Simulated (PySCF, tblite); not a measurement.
**C₄H₆Br radical: geometry, infrared bands and EPR parameters**

Wanted: the infrared bands and EPR parameters of C₄H₆Br radical (`Br[C@@H]1[CH]CC1`), by calculation.

Computed with tblite 0.8.0 and PySCF 2.14.0, with density-fitted response routines of our own, on a single molecule in the gas phase. Atoms are numbered from 0 throughout.

**1. Starting geometry**

11 atoms, charge 0, multiplicity 2; geometry from: force field or distance geometry start.

Bonds of the start (Å): Br0–C1 1.93, C1–C2 1.46, C2–C3 1.48, C3–C4 1.52, C4–C1 1.52, C1–H5 1.10, C2–H6 1.08, C3–H7 1.08, C3–H8 1.10, C4–H9 1.10, C4–H10 1.09.

**2. Geometry optimisation with GFN2-xTB**

Job settings and geometry (Å):

```
{"job": {"kind": "relax", "xc": "GFN2-xTB", "basis": "xTB"}, "charge": 0, "multiplicity": 2}
Br     2.609400     0.019300    -0.632200
C      0.957900    -0.074700     0.368100
C      0.055100    -1.127700    -0.085600
C     -1.106200    -0.215800    -0.072900
C     -0.122000     0.944200     0.020000
H      1.148700    -0.159500     1.451500
H      0.239200    -1.928800    -0.781800
H     -1.716100    -0.245000    -0.961800
H     -1.731100    -0.363100     0.820500
H      0.014500     1.467800    -0.937000
H     -0.343800     1.686000     0.785200
```

Run with:

```bash
> OMP_NUM_THREADS=1 python probes_run.py task.json out
```

One launch serves the whole session: the jobs run in the order shown.

Standard output:

```text
step      E/eV     max force
  0    -424.59031    0.976
  1    -424.62895    0.584
  2    -424.66421    0.554
  3    -424.70685    0.492
  4    -424.71714    0.263
  5    -424.72566    0.277
  6    -424.73232    0.242
  7    -424.73725    0.216
  8    -424.74043    0.154
  9    -424.74333    0.165
 10    -424.74672    0.158
 11    -424.75081    0.186
 12    -424.75612    0.288
 13    -424.76353    0.360
 14    -424.77333    0.355
 15    -424.78449    0.391
 16    -424.79437    0.297
 17    -424.80204    0.243
 18    -424.80860    0.225
 19    -424.80993    0.414
 20    -424.81472    0.241
 21    -424.81698    0.235
 22    -424.82852    0.197
 23    -424.83068    0.163
 24    -424.83642    0.175
 25    -424.84462    0.239
 26    -424.85686    0.343
 27    -424.86553    0.347
 28    -424.87234    0.264
 29    -424.87947    0.239
 30    -424.88581    0.268
 31    -424.89409    0.452
 32    -424.90467    0.348
 33    -424.91746    0.369
 34    -424.92593    0.324
 35    -424.93208    0.430
 36    -424.94200    0.244
 37    -424.95080    0.205
 38    -424.95545    0.206
 39    -424.96262    0.243
 40    -424.96845    0.349
 41    -424.97439    0.348
 42    -424.97825    0.204
 43    -424.98260    0.214
 44    -424.98753    0.214
 45    -424.99292    0.140
 46    -424.99416    0.099
 47    -424.99535    0.076
 48    -424.99634    0.071
 49    -424.99725    0.072
 50    -424.99780    0.063
 51    -424.99830    0.056
 52    -424.99877    0.050
 53    -424.99917    0.050
 54    -424.99947    0.048
 55    -424.99974    0.040
 56    -424.99999    0.037
 57    -425.00018    0.035
 58    -425.00033    0.034
 59    -425.00051    0.041
 60    -425.00078    0.054
 61    -425.00119    0.062
 62    -425.00166    0.051
 63    -425.00198    0.045
 64    -425.00213    0.034
 65    -425.00223    0.029
 66    -425.00237    0.031
 67    -425.00249    0.027
 68    -425.00256    0.015
 69    -425.00259    0.010
 70    -425.00260    0.010
 71    -425.00263    0.015
 72    -425.00265    0.015
 73    -425.00268    0.010
```

Along the way: (not every step is listed)

| step | energy from step 0 (eV) | largest force (eV/Å) |
| --- | --- | --- |
| 0 | 0.0000 | 0.9762 |
| 1 | -0.0386 | 0.5840 |
| 2 | -0.0739 | 0.5537 |
| 3 | -0.1165 | 0.4924 |
| 4 | -0.1268 | 0.2632 |
| 5 | -0.1354 | 0.2767 |
| 6 | -0.1420 | 0.2421 |
| 7 | -0.1469 | 0.2160 |
| 8 | -0.1501 | 0.1539 |
| 14 | -0.1830 | 0.3547 |
| 20 | -0.2244 | 0.2411 |
| 26 | -0.2665 | 0.3432 |
| 32 | -0.3144 | 0.3476 |
| 38 | -0.3651 | 0.2058 |
| 44 | -0.3972 | 0.2142 |
| 50 | -0.4075 | 0.0629 |
| 56 | -0.4097 | 0.0375 |
| 62 | -0.4114 | 0.0511 |
| 68 | -0.4123 | 0.0150 |
| 69 | -0.4123 | 0.0102 |
| 70 | -0.4123 | 0.0100 |
| 71 | -0.4123 | 0.0152 |
| 72 | -0.4123 | 0.0152 |
| 73 | -0.4124 | 0.0096 |

Distances of close pairs at the start and the end, largest changes first:

| bond | before (Å) | after (Å) | change (Å) |
| --- | --- | --- | --- |
| Br0–C1 | 1.933 | 2.927 | +0.994 |
| C1–C2 | 1.459 | 1.349 | -0.110 |
| C1–H5 | 1.103 | 1.075 | -0.029 |
| C1–C4 | 1.525 | 1.498 | -0.027 |
| C3–C4 | 1.524 | 1.551 | +0.026 |
| C2–C3 | 1.477 | 1.496 | +0.019 |
| C4–H9 | 1.099 | 1.088 | -0.012 |
| C3–H8 | 1.100 | 1.089 | -0.011 |

The end geometry stands in the next job.

**3. Harmonic vibrations with GFN2-xTB**

Job settings and geometry (Å):

```
{"job": {"kind": "ir", "xc": "GFN2-xTB", "basis": "xTB"}, "charge": 0, "multiplicity": 2}
Br     2.338628    -0.227968    -1.741265
C      0.758874    -0.067238     0.717811
C      0.060846    -1.072940     0.150532
C     -1.036592    -0.177075    -0.329841
C     -0.244076     0.978015     0.334868
H      1.671959    -0.012663     1.281649
H      0.219679    -2.130968     0.050298
H     -1.126920    -0.108849    -1.412309
H     -2.017996    -0.377318     0.096899
H      0.123956     1.740026    -0.348731
H     -0.742934     1.459649     1.174127
```

Standard output:

```text
mode    cm-1     km/mol
  1      30.5      0.38
  2      72.9      0.73
  3     116.0     10.51
  4     295.7      0.11
  5     688.2     31.28
  6     792.5      0.71
  7     831.0      2.91
  8     865.9      1.89
  9     956.2     12.96
 10     973.6      0.19
 11     984.6      2.00
 12    1020.1      5.87
 13    1042.8      0.79
 14    1116.2      0.09
 15    1173.5      3.87
 16    1187.4      3.38
 17    1208.0     11.68
 18    1263.1      0.37
 19    1423.7      9.98
 20    1440.2     46.96
 21    1563.8    133.75
 22    2989.4      4.32
 23    3004.6     35.57
 24    3010.9     13.14
 25    3017.4     13.95
 26    3120.5      5.18
 27    3136.5     17.29
```

Which atoms move in the most intense modes:

| cm⁻¹ | km/mol | atoms |
| --- | --- | --- |
| 688 | 31.3 | H6 27 %, H5 15 %, H8 14 %, H7 14 % |
| 956 | 13.0 | H5 20 %, H6 18 %, C4 14 %, C3 13 % |
| 1440 | 47.0 | H9 27 %, H10 26 %, H7 16 %, H8 16 % |
| 1564 | 133.8 | C2 46 %, C1 46 % |
| 3005 | 35.6 | H10 55 %, H8 34 % |
| 3011 | 13.1 | H7 70 %, H8 19 % |
| 3017 | 13.9 | H9 82 % |
| 3136 | 17.3 | H6 48 %, H5 43 % |

The optimised geometry no longer has the bonds of the starting formula, so what follows describes that rearranged structure.

**4. EPR parameters: B3LYP/def2-TZVP-core+pcH-1**

The job, as its differences from that of step 3:

```diff
@@ -1,2 +1,2 @@
-{"job": {"kind": "ir", "xc": "GFN2-xTB", "basis": "xTB"}, "charge": 0, "multiplicity": 2}
+{"job": {"kind": "epr", "basis": "pcH-1"}, "charge": 0, "multiplicity": 2}
 Br     2.338628    -0.227968    -1.741265
```

With the program's defaults for keys left out, this is: UKS B3LYP, def2-TZVP-core on Br, pcH-1 on C H, non-relativistic, mean-field spin-orbit, GIAO.

Standard output:

```text
UKS, coarse grid
  cycle   1  E = -2730.10219819  |g| = 1.55e+00
  cycle   2  E = -2730.12143914  |g| = 4.56e-01
  cycle   3  E = -2730.12756300  |g| = 2.52e-01
  cycle   4  E = -2730.15405174  |g| = 1.51e-01
  cycle   5  E = -2730.16466346  |g| = 1.77e-02
  cycle   6  E = -2730.16477064  |g| = 1.13e-02
  cycle   7  E = -2730.16485246  |g| = 2.11e-03
  cycle   8  E = -2730.16485555  |g| = 1.37e-03
  cycle   9  E = -2730.16485631  |g| = 6.68e-04
UKS, final grid
  cycle   1  E = -2730.16486911  |g| = 7.71e-04
  cycle   2  E = -2730.16486827  |g| = 1.47e-03
  cycle   3  E = -2730.16486947  |g| = 6.62e-05
  cycle   4  E = -2730.16486948  |g| = 4.74e-05
  cycle   5  E = -2730.16486948  |g| = 3.03e-05
  cycle   6  E = -2730.16486949  |g| = 1.70e-05
E = -2730.16486949 Eh   <S^2> = 0.7530 (exact 0.7500)
g shifts (ppm)      1          2          3
  rmc          -272       -272       -272
  gc            -38         85         77
  oz_so         -35     460474     559772
  total        -342     460290     559577
hyperfine (MHz)  atom isotope    a_iso     a_fc   dipolar eigenvalues
    0  79Br       6.66       6.66   -555.68   -555.16   1110.84
    1   13C      20.60      20.60    -13.01    -10.66     23.66
    2   13C      22.51      22.51    -19.37    -17.92     37.29
    3   13C      -6.61      -6.61     -1.23     -0.08      1.30
    4   13C      -3.17      -3.17     -1.02     -0.33      1.35
    5    1H      -2.00      -2.00     -7.14     -2.02      9.16
    6    1H     -11.35     -11.35     -9.48     -1.44     10.91
    7    1H      20.98      20.98     -2.37     -1.07      3.45
    8    1H      22.91      22.91     -1.82     -1.35      3.17
    9    1H       7.95       7.95     -2.40     -1.24      3.63
   10    1H      10.37      10.37     -1.63     -1.18      2.81
```

Run time: 65 s. Hardware: 1 thread of AMD EPYC 7B13, shared host; peak memory 1 GiB.

Principal g values 2.00198, 2.46261, 2.56190; g(iso) = 2.34216, against 2.00232 for a free electron. They are not to be trusted: the run shows nearly degenerate orbitals, where second-order g theory doesn't apply.

Hyperfine couplings, nucleus by nucleus at this fixed geometry (no averaging over rotations):

| nuclei | isotope | a(iso) (MHz) | a(iso) (G, at g = 2.0023) | largest dipolar term (MHz) |
| --- | --- | --- | --- | --- |
| H8 | 1H | 22.9 | 8.2 | 3.2 |
| C2 | 13C | 22.5 | 8.0 | 37.3 |
| H7 | 1H | 21.0 | 7.5 | 3.4 |
| C1 | 13C | 20.6 | 7.3 | 23.7 |
| H6 | 1H | -11.3 | -4.0 | 10.9 |
| H10 | 1H | 10.4 | 3.7 | 2.8 |
| H9 | 1H | 7.9 | 2.8 | 3.6 |
| Br0 | 79Br | 6.7 | 2.4 | 1110.8 |
| C3 | 13C | -6.6 | -2.4 | 1.3 |
| C4 | 13C | -3.2 | -1.1 | 1.4 |
| H5 | 1H | -2.0 | -0.7 | 9.2 |

Mulliken spin populations:

| atom | value (e) |
| --- | --- |
| Br0 | 0.72 |
| C1 | 0.09 |
| C2 | 0.19 |
| C3 | -0.02 |
| C4 | -0.01 |
| H5 | 0.00 |
| H6 | -0.01 |
| H7 | 0.01 |
| H8 | 0.01 |
| H9 | 0.01 |
| H10 | 0.00 |

Orbitals, density, ELF and potential are computed afterwards from the orbital file.

ELF in a plane through or near 4 of the atoms.

Ten even steps from '0' (0.00) to '9' (1.00):
```
0000000000000000000000000000
0000000000000000000000000000
0000000000000000000000000000
0000000000000000000000000000
0000000000000001367400000000
0000000014310015899961000000
0000000058864337999972000000
0000000069986776899930000000
0000000048825785564200000000
0000000013523441210000000000
0000000001589741234531000000
0000000001453356479997100000
0000000002673156489999100000
0000000016999753269997000000
0000000028999730015752000000
0000000005999400000000000000
0000000000353000000000000000
0000000000000000000000000000
0000000000000000000000000000
0000000000000000000000000000
```
The map spans 10.2 Å across and 8.7 Å up, centred on the molecule. Atoms in the plane (x, y in Å): C1 (-0.6, 0.5), C2 (-0.4, -0.9), H6 (-0.9, -1.7), H10 (1.3, 1.4).

log10 of the density (e/Å³) in the same plane.

Ten even steps from '0' (-4.0) to '9' (1.2):
```
0000000000000000000000000000
0000000000000000000000000000
0000000000000011111000000000
0000000001111222232210000000
0000001122233334444321000000
0000012344454555665532100000
0001123355666666776543100000
0011223456777777776543100000
0012233456789877765533100000
0112334456789876665433200000
0112333445688876666543210000
0112233345679977666654210000
0012223345688877666654310000
0001122345788776556544210000
0000012245677655444433100000
0000001133455443332221000000
0000000012333322111100000000
0000000001122110000000000000
0000000000000000000000000000
0000000000000000000000000000
```
The map spans 10.2 Å across and 8.7 Å up, centred on the molecule. Atoms in the plane (x, y in Å): C1 (-0.6, 0.5), C2 (-0.4, -0.9), H6 (-0.9, -1.7), H10 (1.3, 1.4).

On the surface of density 0.002 e/bohr³ the electrostatic potential runs from -0.98 V near Br0 to 1.14 V near H6.

The spin density lies nearest to Br0 68 %; C2 15 %; C1 10 %.

**5. What came out**

```
                                                                  quantity                                            value
                                 strongest single infrared mode (GFN2-xTB)                            1564 cm⁻¹, 134 km/mol
                                              zero-point energy (GFN2-xTB)                                    53.4 kcal/mol
                                                            g(iso) (B3LYP)                                          2.34216
                                                                      ⟨S²⟩                               0.753 (exact 0.75)
                                                            largest a(iso)                               1H on H8, 22.9 MHz
potential on the surface of density 0.002 e/bohr³, 1st and 99th percentile                               -0.98 V and 1.14 V
                                             property runs in this session  1, of which 0 failed and 1 gave unsound results
```

Over 73 steps the energy fell by 0.412 eV; of the close pairs, Br0–C1 changed most, 1.933 to 2.927 Å. The frame itself reshapes: Br0···C1 goes from 1.93 to 2.93 Å. No mode is imaginary among the 27: a minimum at this level. The strongest single mode, at 1564 cm⁻¹, moves mainly C2 and C1. GFN2-xTB is a fitted tight-binding method: band positions and strengths are rough. Its intensities can rank the bands wrongly. The structure rearranged or came apart on optimisation; the results belong to the end geometry, not to the formula as drawn. Br0 carries the largest spin population, 0.72 e. The isotropic g lies 339.8 ppt above the free-electron value. These values are not to be trusted: the run shows nearly degenerate orbitals, where second-order g theory doesn't apply. The hyperfine terms hold no scalar relativity, which the heavier nuclei need. Their spin-orbit part is missing too, as the state is near-degenerate. The conformer search found further structures of the same energy, which may be mirror or relabelled copies of this one.
